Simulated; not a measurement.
# Ta: a trial structure relaxed

Where does Ta go from the start given, simple hexagonal type (P6/mmm, No. 191)?

Program: an electronic-structure code. Level of theory: DFT r2SCAN, scalar-relativistic, plane waves, PAW. These are calculated values, not measurements.

### Step 1. Starting point

Symmetry: P6/mmm, No. 191, hexagonal system. Conventional cell: a = 2.853 Å, b = 2.853 Å, c = 2.666 Å, α = 90.00°, β = 90.00°, γ = 120.00°. Ta (site symmetry 6/mmm) has 8 Ta at 2.67 to 2.85 Å as nearest neighbours.

Structure file:

```xyz
1
Lattice="2.8530 0.0000 0.0000 -1.4265 2.4708 0.0000 0.0000 0.0000 2.6658" Properties=species:S:1:pos:R:3 pbc="T T T"
Ta    0.0000    0.0000    0.0000
```

### Step 2. A first look on a coarse mesh

Input file input.yaml:

```yaml
crystal:
  lattice:
    - [2.8529996593, 0.0, 0.0]
    - [-1.4264998297, 2.470770182, 0.0]
    - [0.0, 0.0, 2.6657715567]
  atoms:
    - { symbol: Ta, position: [0.0, 0.0, 0.0] }
basis:
  ecutwfc: 500
kpoints:
  mp_grid: { grid: [9, 9, 6] }
hamiltonian:
  xc: r2scan
scf:
  occupations: { method: gaussian, width: 0.1 }
  lower_state_search: "off"
output:
  forces: true
  stress: true
  eigenvalues: true
```

The log of the run (excerpt; [...] marks lines left out):

```text
[...]
SCF converged after 6 iterations
Free energy (F): -9943.615409 eV
[...]
E sigma→0 (E₀):  -9943.614110 eV
Entropy (-TS):   -0.002597 eV (-2.597 meV/atom)
Fermi energy:    18.027261 eV
[...]
--- Forces (eV/Å), atoms counted from 1 ---
  atom   1  Ta     0.00000000    -0.00000000     0.00000000
[...]
--- Stress (GPa, compression-positive) ---
        7.037341      -0.000000       0.000000
       -0.000000       7.037341       0.000000
        0.000000       0.000000       7.772180
  P = ⅓ Tr σ = 7.2823 GPa (72.823 kbar)
--- Band table (eV; the first three rows and the last of 48) ---
  k-point 0: bands = ["-51.3366", "-16.6525", "-16.6525", "-16.4075", "9.6084", "14.6958", "18.5338", "18.5338", "24.9829", "24.9829", "30.7705"]
[...]
```

Wall time 1.1 s (1 thread of an x86-64 CPU, shared host); peak memory 0.38 GiB.

From the probe: pressure 7.3 GPa, largest force 0.00 eV/Å, gap on this mesh none (metal). With stress or forces this large, a rough relaxation on a coarse mesh goes ahead of the careful one.

### Step 3. Coarse relaxation

input.yaml: that of step 2 with these lines changed.

```diff
@@ -20 +20,6 @@
   eigenvalues: true
+relax:
+  adjacent_minimum: "off"
+  f_tol: 0.04
+  max_steps: 70
+  cell: { stress_tol: 0.4 }
```

The log of the run:

```text
Warning: RAYON_NUM_THREADS=1 ignored (pool sized by the plan → 1); use --threads N
Engine: dft, x86_64-unknown-linux-gnu
Pseudopotentials: kind: paw
Pseudopotential: Ta, paw, valence charge 13, recommended cutoff 500 eV (meta_gga), Ta.paw
Functional definition: r2SCAN
  parameter k0 = 0.174
  parameter k1 = 0.065
  parameter a1 = 4.9479
  exchange = r2scan_x(k0 = k0, k1 = k1, a1 = a1)
  correlation = r2scan_c
Crystal: 1 atoms, lattice volume = 18.791 Å³
Basis set: ecut = 500 eV, 465 PW (Γ), exchange–correlation on 96×96×80 points (64 copies of the dense FFT grid, shifted against one another)
Bands: 11, of which v1, the nominal top of the filled ones, is band 7 counted from 1 (6 counted from 0)
Symmetry: 24 space group operations
Space group: P6/mmm (ITA 191), of the structure as read, at distance tolerance 2.7e-5 Å
k-points: 48 of 486
Non-local potential: Ta, projectors of the file, l = 0: 3, l = 1: 2, l = 2: 2, l = 3: 1
PAW form: soft (Blöchl's): semilocal exchange-correlation on the pseudo side does not see the compensation charge
PAW frozen core: Ta, regenerated for the run's functional (the file was generated under x = pbe(κ = 0.804, μ = 0.2195149727645171), c = pbe(β = 0.06672455060314922))
PAW one-centre angular grid: Ta, 590 points (default); XC on 160 Gauss nodes
Initial density: superposition of atomic densities (neutral atoms: chi_scale 0, normalization atom), corrected by the library's trained network
Initial wavefunctions: pseudopotential atomic-orbital guess
Functional: x = r2scan, c = r2scan; τ floored in thin density (d = 2e-4 eV/Å³)
SCF iter   1: F=-9943.603987 eV  HF=-9943.594563 eV  |F-HF|=9.42e-3  |Δ(HF+E_count)|=         —  Δρ=2.03e-2  dr2=5.56e-2  dr2_τ=2.16e-2  ethr=1.77e-3  ⟨swp⟩=5.3  Hψ=3216  notcnv=0
preconditioner: auto → none  [metal: Δε(μ)=0.037 eV  Ē_g=8.319 eV  σ=0.100 eV  W_gap=0.20  n_scr=8 (ndim 8)  ℏωp=19.2 eV  f_vac=0.000  D(μ)=0.62/eV (n_scr^D=2)  sad-step TF]
SCF iter   2: F=-9943.612121 eV  HF=-9943.616498 eV  |F-HF|=4.38e-3  |Δ(HF+E_count)|=   2.19e-2  Δρ=1.31e-2  dr2=2.27e-2  dr2_τ=5.25e-4  ethr=4.28e-4  ⟨swp⟩=1.9  Hψ=979  notcnv=0  defer=14
SCF iter   3: F=-9943.615351 eV  HF=-9943.615310 eV  |F-HF|=4.07e-5  |Δ(HF+E_count)|=   1.19e-3  Δρ=1.54e-3  dr2=2.66e-4  dr2_τ=3.79e-5  ethr=1.74e-4  ⟨swp⟩=2.4  Hψ=853  notcnv=0  defer=14
SCF iter   4: F=-9943.615405 eV  HF=-9943.615381 eV  |F-HF|=2.40e-5  |Δ(HF+E_count)|=   7.07e-5  Δρ=7.36e-4  dr2=3.50e-5  dr2_τ=3.82e-6  ethr=2.05e-6  ⟨swp⟩=2.4  Hψ=719  notcnv=0  defer=14
SCF iter   5: F=-9943.615408 eV  HF=-9943.615408 eV  |F-HF|=1.49e-7  |Δ(HF+E_count)|=   2.74e-5  Δρ=5.25e-5  dr2=1.64e-7  dr2_τ=8.98e-8  ethr=2.69e-7  ⟨swp⟩=2.1  Hψ=722  notcnv=0  defer=14
SCF iter   6: F=-9943.615409 eV  HF=-9943.615409 eV  |F-HF|=1.47e-9  |Δ(HF+E_count)|=   1.64e-7  Δρ=7.81e-6  dr2=6.37e-9  dr2_τ=5.22e-10  ethr=7.69e-10  ⟨swp⟩=6.7  Hψ=2533  notcnv=0
SCF 1 converged in 6 iterations: F = -9943.615409 eV  dr2 = 6.37e-9
relax step   1: F+E_penalty+E_count = -9943.61540851 eV  Δ(F+E_penalty+E_count) = +0.000e0 eV  max|allowed force component| = 0.000e0 eV/Å  Δτ_max = 0.0000 Å  P = +7.282 GPa  Ω = 18.791 Å³  (6 SCF iters, dr2 threshold 1.00e-7 eV, accepted)
Crystal: 1 atoms, lattice volume = 21.232 Å³
Basis set: ecut = 500 eV, 551 PW (Γ), exchange–correlation on 96×96×80 points (64 copies of the dense FFT grid, shifted against one another)
Initial density: handed on by an earlier stage of this run
Initial wavefunctions: those handed on with the density
iter 1 solved again at ethr=6.91e-5 eV; its pass at ethr=3.10e-3 eV (dr2=8.98e-3 eV) is discarded
SCF iter   1: F=-9943.557425 eV  HF=-9943.310676 eV  |F-HF|=2.47e-1  |Δ(HF+E_count)|=         —  Δρ=6.31e-3  dr2=8.22e-3  dr2_τ=1.83e-1  ethr=6.91e-5  ⟨swp⟩=1.0  Hψ=3936  notcnv=0
preconditioner: auto → none  [metal: Δε(μ)=0.045 eV  Ē_g=7.329 eV  σ=0.100 eV  W_gap=0.25  n_scr=8 (ndim 8)  ℏωp=18.0 eV  f_vac=0.000  D(μ)=0.48/eV (n_scr^D=0)]
SCF iter   2: F=-9943.564957 eV  HF=-9943.564173 eV  |F-HF|=7.84e-4  |Δ(HF+E_count)|=   2.53e-1  Δρ=2.97e-3  dr2=1.06e-3  dr2_τ=1.67e-4  ethr=6.32e-5  ⟨swp⟩=2.0  Hψ=1017  notcnv=0
SCF iter   3: F=-9943.565206 eV  HF=-9943.565135 eV  |F-HF|=7.12e-5  |Δ(HF+E_count)|=   9.62e-4  Δρ=8.81e-4  dr2=6.54e-5  dr2_τ=2.36e-5  ethr=8.19e-6  ⟨swp⟩=3.0  Hψ=834  notcnv=0
SCF iter   4: F=-9943.565217 eV  HF=-9943.565207 eV  |F-HF|=9.96e-6  |Δ(HF+E_count)|=   7.20e-5  Δρ=2.80e-4  dr2=6.08e-6  dr2_τ=1.67e-6  ethr=5.03e-7  ⟨swp⟩=2.9  Hψ=878  notcnv=0
SCF iter   5: F=-9943.565218 eV  HF=-9943.565218 eV  |F-HF|=4.20e-8  |Δ(HF+E_count)|=   1.10e-5  Δρ=2.08e-5  dr2=4.97e-8  dr2_τ=1.41e-8  ethr=7.69e-10  ⟨swp⟩=4.7  Hψ=2888  notcnv=0
SCF 2 converged in 5 iterations: F = -9943.565218 eV  dr2 = 4.97e-8
relax step   2: F+E_penalty+E_count = -9943.56521768 eV  Δ(F+E_penalty+E_count) = +5.019e-2 eV  max|allowed force component| = 0.000e0 eV/Å  Δτ_max = 0.0000 Å  P = -11.758 GPa  Ω = 21.232 Å³  energy of the carried Pulay correction = -8.814e-4 eV  (5 SCF iters, dr2 threshold 1.00e-7 eV, rejected (line search))
Crystal: 1 atoms, lattice volume = 19.651 Å³
Basis set: ecut = 500 eV, 513 PW (Γ), exchange–correlation on 96×96×80 points (64 copies of the dense FFT grid, shifted against one another)
iter 1 solved again at ethr=3.28e-5 eV; its pass at ethr=3.10e-3 eV (dr2=4.26e-3 eV) is discarded
SCF iter   1: F=-9943.626075 eV  HF=-9943.541341 eV  |F-HF|=8.47e-2  |Δ(HF+E_count)|=         —  Δρ=4.54e-3  dr2=4.29e-3  dr2_τ=6.74e-2  ethr=3.28e-5  ⟨swp⟩=1.0  Hψ=4137  notcnv=0
preconditioner: auto → none  [metal: Δε(μ)=0.011 eV  Ē_g=7.979 eV  σ=0.100 eV  W_gap=0.06  n_scr=8 (ndim 8)  ℏωp=18.7 eV  f_vac=0.000  D(μ)=0.65/eV (n_scr^D=2)]
SCF iter   2: F=-9943.631725 eV  HF=-9943.631140 eV  |F-HF|=5.85e-4  |Δ(HF+E_count)|=   8.98e-2  Δρ=1.75e-3  dr2=2.20e-4  dr2_τ=1.67e-4  ethr=3.28e-5  ⟨swp⟩=2.0  Hψ=1065  notcnv=0
SCF iter   3: F=-9943.631778 eV  HF=-9943.631658 eV  |F-HF|=1.20e-4  |Δ(HF+E_count)|=   5.18e-4  Δρ=9.49e-4  dr2=6.09e-5  dr2_τ=1.24e-5  ethr=1.69e-6  ⟨swp⟩=2.6  Hψ=755  notcnv=0
SCF iter   4: F=-9943.631789 eV  HF=-9943.631789 eV  |F-HF|=8.67e-9  |Δ(HF+E_count)|=   1.31e-4  Δρ=3.82e-5  dr2=2.57e-7  dr2_τ=6.78e-8  ethr=4.68e-7  ⟨swp⟩=2.3  Hψ=789  notcnv=0
SCF iter   5: F=-9943.631789 eV  HF=-9943.631789 eV  |F-HF|=1.28e-8  |Δ(HF+E_count)|=   8.59e-8  Δρ=1.37e-5  dr2=2.63e-8  dr2_τ=1.73e-9  ethr=1.98e-9  ⟨swp⟩=2.4  Hψ=799  notcnv=0
SCF iter   6: F=-9943.631789 eV  HF=-9943.631789 eV  |F-HF|=4.49e-10  |Δ(HF+E_count)|=   1.76e-8  Δρ=1.82e-6  dr2=3.26e-10  dr2_τ=8.41e-11  ethr=4.92e-12  ⟨swp⟩=3.6  Hψ=2166  notcnv=0
SCF 3 converged in 6 iterations: F = -9943.631789 eV  dr2 = 3.26e-10
relax step   3: F+E_penalty+E_count = -9943.63178948 eV  Δ(F+E_penalty+E_count) = -1.638e-2 eV  max|allowed force component| = 0.000e0 eV/Å  Δτ_max = 0.0000 Å  P = -0.784 GPa  Ω = 19.651 Å³  energy of the carried Pulay correction = -3.231e-4 eV  (6 SCF iters, accepted)
Crystal: 1 atoms, lattice volume = 19.561 Å³
iter 1 solved again at ethr=1.15e-7 eV; its pass at ethr=3.10e-3 eV (dr2=1.50e-5 eV) is discarded
SCF iter   1: F=-9943.632032 eV  HF=-9943.631700 eV  |F-HF|=3.32e-4  |Δ(HF+E_count)|=         —  Δρ=2.54e-4  dr2=1.27e-5  dr2_τ=2.44e-4  ethr=1.15e-7  ⟨swp⟩=2.1  Hψ=3592  notcnv=0
preconditioner: auto → none  [metal: Δε(μ)=0.065 eV  Ē_g=8.019 eV  σ=0.100 eV  W_gap=0.35  n_scr=8 (ndim 8)  ℏωp=18.8 eV  f_vac=0.000  D(μ)=0.59/eV (n_scr^D=2)]
SCF iter   2: F=-9943.632049 eV  HF=-9943.632047 eV  |F-HF|=1.99e-6  |Δ(HF+E_count)|=   3.47e-4  Δρ=1.17e-4  dr2=1.11e-6  dr2_τ=3.90e-7  ethr=9.74e-8  ⟨swp⟩=2.0  Hψ=839  notcnv=0
SCF iter   3: F=-9943.632049 eV  HF=-9943.632049 eV  |F-HF|=2.84e-7  |Δ(HF+E_count)|=   1.94e-6  Δρ=5.02e-5  dr2=1.70e-7  dr2_τ=3.75e-8  ethr=7.69e-10  ⟨swp⟩=7.0  Hψ=2732  notcnv=0
SCF iter   4: F=-9943.632049 eV  HF=-9943.632049 eV  |F-HF|=2.57e-9  |Δ(HF+E_count)|=   3.08e-7  Δρ=4.85e-6  dr2=2.38e-9  dr2_τ=5.44e-10  ethr=7.69e-10  ⟨swp⟩=5.1  Hψ=2067  notcnv=0
SCF 4 converged in 4 iterations: F = -9943.632049 eV  dr2 = 2.38e-9
relax step   4: F+E_penalty+E_count = -9943.63204911 eV  Δ(F+E_penalty+E_count) = -2.596e-4 eV  max|allowed force component| = 0.000e0 eV/Å  Δτ_max = 0.0000 Å  P = -0.017 GPa  Ω = 19.561 Å³  energy of the carried Pulay correction = -2.901e-4 eV  (4 SCF iters, dr2 threshold 1.00e-7 eV, accepted)
Initial wavefunctions: pseudopotential atomic-orbital guess (no wavefunctions were taken with the density)
iter 1 solved again at ethr=1.61e-8 eV; its pass at ethr=3.10e-3 eV (dr2=2.09e-6 eV) is discarded
SCF iter   1: F=-9943.632361 eV  HF=-9943.632342 eV  |F-HF|=1.93e-5  |Δ(HF+E_count)|=         —  Δρ=1.63e-4  dr2=2.80e-7  dr2_τ=2.32e-6  ethr=1.61e-8  ⟨swp⟩=3.6  Hψ=4768  notcnv=0
preconditioner: auto → none  [metal: Δε(μ)=0.064 eV  Ē_g=8.018 eV  σ=0.100 eV  W_gap=0.35  n_scr=8 (ndim 8)  ℏωp=18.8 eV  f_vac=0.000  D(μ)=0.59/eV (n_scr^D=2)]
SCF iter   2: F=-9943.632361 eV  HF=-9943.632356 eV  |F-HF|=4.99e-6  |Δ(HF+E_count)|=   1.44e-5  Δρ=8.10e-5  dr2=6.84e-8  dr2_τ=3.66e-7  ethr=2.16e-9  ⟨swp⟩=2.1  Hψ=617  notcnv=0
SCF iter   3: F=-9943.632361 eV  HF=-9943.632361 eV  |F-HF|=6.19e-9  |Δ(HF+E_count)|=   4.99e-6  Δρ=4.05e-6  dr2=6.44e-10  dr2_τ=9.81e-10  ethr=5.26e-10  ⟨swp⟩=3.0  Hψ=795  notcnv=0
SCF iter   4: F=-9943.632361 eV  HF=-9943.632361 eV  |F-HF|=4.37e-11  |Δ(HF+E_count)|=   6.34e-9  Δρ=6.85e-7  dr2=3.77e-11  dr2_τ=9.85e-12  ethr=4.92e-12  ⟨swp⟩=4.9  Hψ=1814  notcnv=0
SCF 5 converged in 4 iterations: F = -9943.632361 eV  dr2 = 3.77e-11
relax step   5: F+E_penalty+E_count = -9943.63236107 eV  Δ(F+E_penalty+E_count) = -3.120e-4 eV  max|allowed force component| = 0.000e0 eV/Å  Δτ_max = 0.0000 Å  P = -0.009 GPa  Ω = 19.561 Å³  stress off target by 1.12e-1 GPa  SCF on the basis re-selected at this cell (its energy is not comparable with the rows above)  (4 SCF iters)
basis re-selected at this cell: Δ(F+E_penalty+E_count) = -3.120e-4 eV, ΔP = +0.007 GPa vs the last step (what re-selecting the basis moved, of the pressure what is left beyond the Pulay correction that the steps carried, after the strain that the cell walked since its last selection, with what the two solves' SCF thresholds leave and, on support functions, any second-order correction that the steps lacked; it is no measure of the basis error at this ecutwfc). This SCF's stress stands 1.12e-1 GPa from its target on what of the cell is left free (relax.cell.stress_tol is 4.00e-1 GPa) and its largest allowed force component is 0.00e0 eV/Å (relax.f_tol is 4.00e-2 eV/Å): within both
SCF converged after 4 iterations
Free energy (F): -9943.632361 eV
Harris-Foulkes:  -9943.632361 eV  (|F-HF|=4.37e-11)
Internal energy: -9943.629423 eV  (E = F + TS)
E sigma→0 (E₀):  -9943.630892 eV
Entropy (-TS):   -0.002938 eV (-2.938 meV/atom)
Fermi energy:    17.211715 eV
--- Per-component energies (eV) ---
  E_band       = -138.981918
  E_kinetic    = 366.192311
  E_local      = -621.497609  (includes V_loc(G=0)·N_el)
  E_nonlocal   = 15.463434
  E_hartree    = 215.617295
  E_xc         = -203.822127
  E_vxc        = -221.243340  (∫ρ·V_xc dr)
  E_paw        = -8422.972734  (= ΣΔE_a)
  E_vpaw       = -120.346147  (= ΣTr[D̂ρ^β])
  E_aug_tail   = 0.000078  (compensation charges beyond the density's cutoff)
  E_vtau       = 11.214673  (kinetic-family band-sum trace: ∫τ·v_τ [+ j·A + Jᵃ·Aᵃ] dr)
  E_ewald      = -1291.853791
  E_core_change = -0.756280  (= ΣΔE_core)
  E_smearing   = -0.002938  (= −TS)
  E_closure    = 0.000000  (closes the sum)
  Σ components = -9943.632361   (vs F -9943.632361, Δ=0.00e0)
--- Forces (eV/Å), atoms counted from 1 ---
  atom   1  Ta     0.00000000    -0.00000000     0.00000000
  max |Σ_I F_I| component: 2.05e-33 eV/Å
--- Stress (GPa, compression-positive) ---
        0.042090      -0.000000       0.000000
       -0.000000       0.042090       0.000000
        0.000000       0.000000      -0.112447
  P = ⅓ Tr σ = -0.0094 GPa (-0.094 kbar)
--- Band table (eV; the first three rows and the last of 48) ---
  k-point 0: bands = ["-52.2464", "-17.6130", "-17.6130", "-17.3758", "8.9502", "14.0303", "17.7281", "17.7281", "23.8436", "23.8436", "29.8522"]
  k-point 1: bands = ["-52.2185", "-17.7568", "-17.5822", "-17.5822", "9.7613", "14.9562", "17.9437", "17.9437", "22.6068", "22.6068", "29.2668"]
  k-point 2: bands = ["-52.1624", "-18.4675", "-17.5200", "-17.5200", "11.5070", "16.5805", "18.4128", "18.4128", "20.7600", "20.7600", "27.1238"]
  k-point 47: bands = ["-52.0270", "-18.5703", "-18.2282", "-18.2282", "14.6214", "14.6214", "18.0057", "18.0057", "24.3089", "26.8838", "32.2113"]
--- Relaxed structure (4 steps of the walk, 3 accepted, 1 SCFs on fresh bases) ---
  F+E_penalty+E_count = -9943.63236107 eV   max|allowed force component| = 0.000e0 eV/Å   (the final SCF, on the basis selected at the relaxed cell)
  cell:  # Å, volume = 19.5611 Å³
    - [2.8922373242839066, 2.9264600526453495e-11, 5.6835876979308016e-34]
    - [-1.4461186621672968, 2.504750996588762, -7.614769685226679e-34]
    - [5.310602255326825e-34, -5.149674914256314e-34, 2.700192296414224]
  atoms:
    - { symbol: Ta, position: [0.0, 0.0, 0.0] }
```

Run time: 4.2 s. Hardware: 1 thread of an x86-64 CPU, shared host; peak memory 0.4 GiB.

Relaxation path:

```
step  energy from step 1 (eV/cell)  largest force component (eV/Å)  pressure (GPa)  volume (Å³)
   1                        0.0000                          0.0000            7.28        18.79
   2                        0.0502                          0.0000          -11.76        21.23
   3                       -0.0164                          0.0000           -0.78        19.65
   4                       -0.0166                          0.0000           -0.02        19.56
   5                       -0.0170                          0.0000           -0.01        19.56
```

Step 1 is the start. Step 5 repeats the geometry before it on a plane-wave basis chosen anew for that cell, so its energy is not comparable with the rows above. The walk judges its steps with a correction for the finite basis (Pulay term) that this column leaves out, so accepted steps can climb here and lower ones be refused.

|  | before | after | change |
| --- | --- | --- | --- |
| a (Å) | 2.853 | 2.892 | +1.4 % |
| b (Å) | 2.853 | 2.892 | +1.4 % |
| c (Å) | 2.666 | 2.700 | +1.3 % |
| volume (Å³/atom) | 18.79 | 19.56 | +4.1 % |
| shortest distance (Å) | 2.666 | 2.700 | +1.3 % |
| space group (0.01 Å) | P6/mmm | P6/mmm | same |

Forces and stress were held to the start's 24 operations: a distortion of lower symmetry was not tested.

### Step 4. Full relaxation

Input file input.yaml:

```yaml
crystal:
  lattice:
    - [2.8922373243, 0.0, 0.0]
    - [-1.4461186621, 2.5047509966, 0.0]
    - [0.0, 0.0, 2.7001922964]
  atoms:
    - { symbol: Ta, position: [0.0, 0.0, 0.0] }
basis:
  ecutwfc: 500
kpoints:
  mp_grid: { grid: [21, 21, 20] }
hamiltonian:
  xc: r2scan
scf:
  occupations: { method: gaussian, width: 0.1 }
output:
  forces: true
  stress: true
  eigenvalues: true
relax:
  adjacent_minimum: "off"
  f_tol: 0.01
  max_steps: 80
  cell: { stress_tol: 0.05 }
```

The log of the run (excerpt; [...] marks lines left out):

```text
Warning: RAYON_NUM_THREADS=1 ignored (pool sized by the plan → 1); use --threads N
[...]
[... 3 set-up lines as earlier in the session ...]
[...]
Crystal: 1 atoms, lattice volume = 19.561 Å³
Basis set: ecut = 500 eV, 513 PW (Γ), exchange–correlation on 96×96×80 points (64 copies of the dense FFT grid, shifted against one another)
Bands: 11, of which v1, the nominal top of the filled ones, is band 7 counted from 1 (6 counted from 0)
[... 2 set-up lines as earlier in the session ...]
k-points: 528 of 8820
[...]
SCF iter   1: F=—  HF=-9943.590399 eV  |F-HF|=—  |Δ(HF+E_count)|=         —  Δρ=1.14e-2  dr2=1.14e-2  dr2_τ=1.72e-2  ethr=1.77e-3  ⟨swp⟩=5.2  Hψ=35575  notcnv=0
[...]
E sigma→0 (E₀):  -9943.616143 eV
Entropy (-TS):   -0.004588 eV (-4.588 meV/atom)
Fermi energy:    17.337735 eV
[...]
--- Forces (eV/Å), atoms counted from 1 ---
  atom   1  Ta    -0.00000000     0.00000000     0.00000000
[...]
--- Stress (GPa, compression-positive) ---
       -0.000118       0.000000       0.000000
        0.000000      -0.000118       0.000000
        0.000000       0.000000       0.004613
  P = ⅓ Tr σ = 0.0015 GPa (0.015 kbar)
--- Band table (eV; the first three rows and the last of 528) ---
  k-point 0: bands = ["-52.1821", "-17.4870", "-17.4870", "-17.4164", "9.0214", "14.0527", "17.8676", "17.8676", "23.8731", "23.8731", "30.0993"]
[...]
--- Relaxed structure (4 steps of the walk, 3 accepted, 1 SCFs on fresh bases) ---
  F+E_penalty+E_count = -9943.61843724 eV   max|allowed force component| = 0.000e0 eV/Å   (the final SCF, on the basis selected at the relaxed cell)
  cell:  # Å, volume = 19.4715 Å³
    - [2.8779375477126643, -2.872487779887878e-11, 0.0]
    - [-1.438968773831456, 2.4923670268386195, 0.0]
    - [0.0, 0.0, 2.7146033453484715]
  atoms:
    - { symbol: Ta, position: [0.0, 0.0, 0.0] }
```

Wall time 28 s (1 thread of an x86-64 CPU, shared host); peak memory 0.56 GiB.

Step by step:

| step | energy from step 1 (eV/cell) | largest force component (eV/Å) | pressure (GPa) | volume (Å³) |
| --- | --- | --- | --- | --- |
| 1 | 0.0000 | 0.0000 | -0.72 | 19.56 |
| 2 | 0.0065 | 0.0000 | 2.88 | 19.16 |
| 3 | -0.0021 | 0.0000 | 0.00 | 19.47 |
| 4 | -0.0021 | 0.0000 | 0.00 | 19.47 |
| 5 | -0.0021 | 0.0000 | 0.00 | 19.47 |

Step 1 is the start. Step 5 repeats the geometry before it on a plane-wave basis chosen anew for that cell, so its energy is not comparable with the rows above. The walk judges its steps with a correction for the finite basis (Pulay term) that this column leaves out, so accepted steps can climb here and lower ones be refused.

|  | before | after | change |
| --- | --- | --- | --- |
| a (Å) | 2.892 | 2.878 | -0.5 % |
| b (Å) | 2.892 | 2.878 | -0.5 % |
| c (Å) | 2.700 | 2.715 | +0.5 % |
| volume (Å³/atom) | 19.56 | 19.47 | -0.5 % |
| shortest distance (Å) | 2.700 | 2.715 | +0.5 % |
| space group (0.01 Å) | P6/mmm | P6/mmm | same |

The run keeps the 24 symmetry operations of the start, so it could not have lowered the symmetry.

### Step 5. Results

```
       quantity                                                                       value
           cell  a = 2.878 Å, b = 2.878 Å, c = 2.715 Å, α = 90.00°, β = 90.00°, γ = 120.00°
    space group                                                            P6/mmm (No. 191)
         volume                                                               19.47 Å³/atom
gap on the mesh                                                                none (metal)
```

In words: The space group stayed P6/mmm, and the volume went from 18.79 to 19.47 Å³/atom. Spin-orbit coupling is left out, which matters for the bands of Ta.
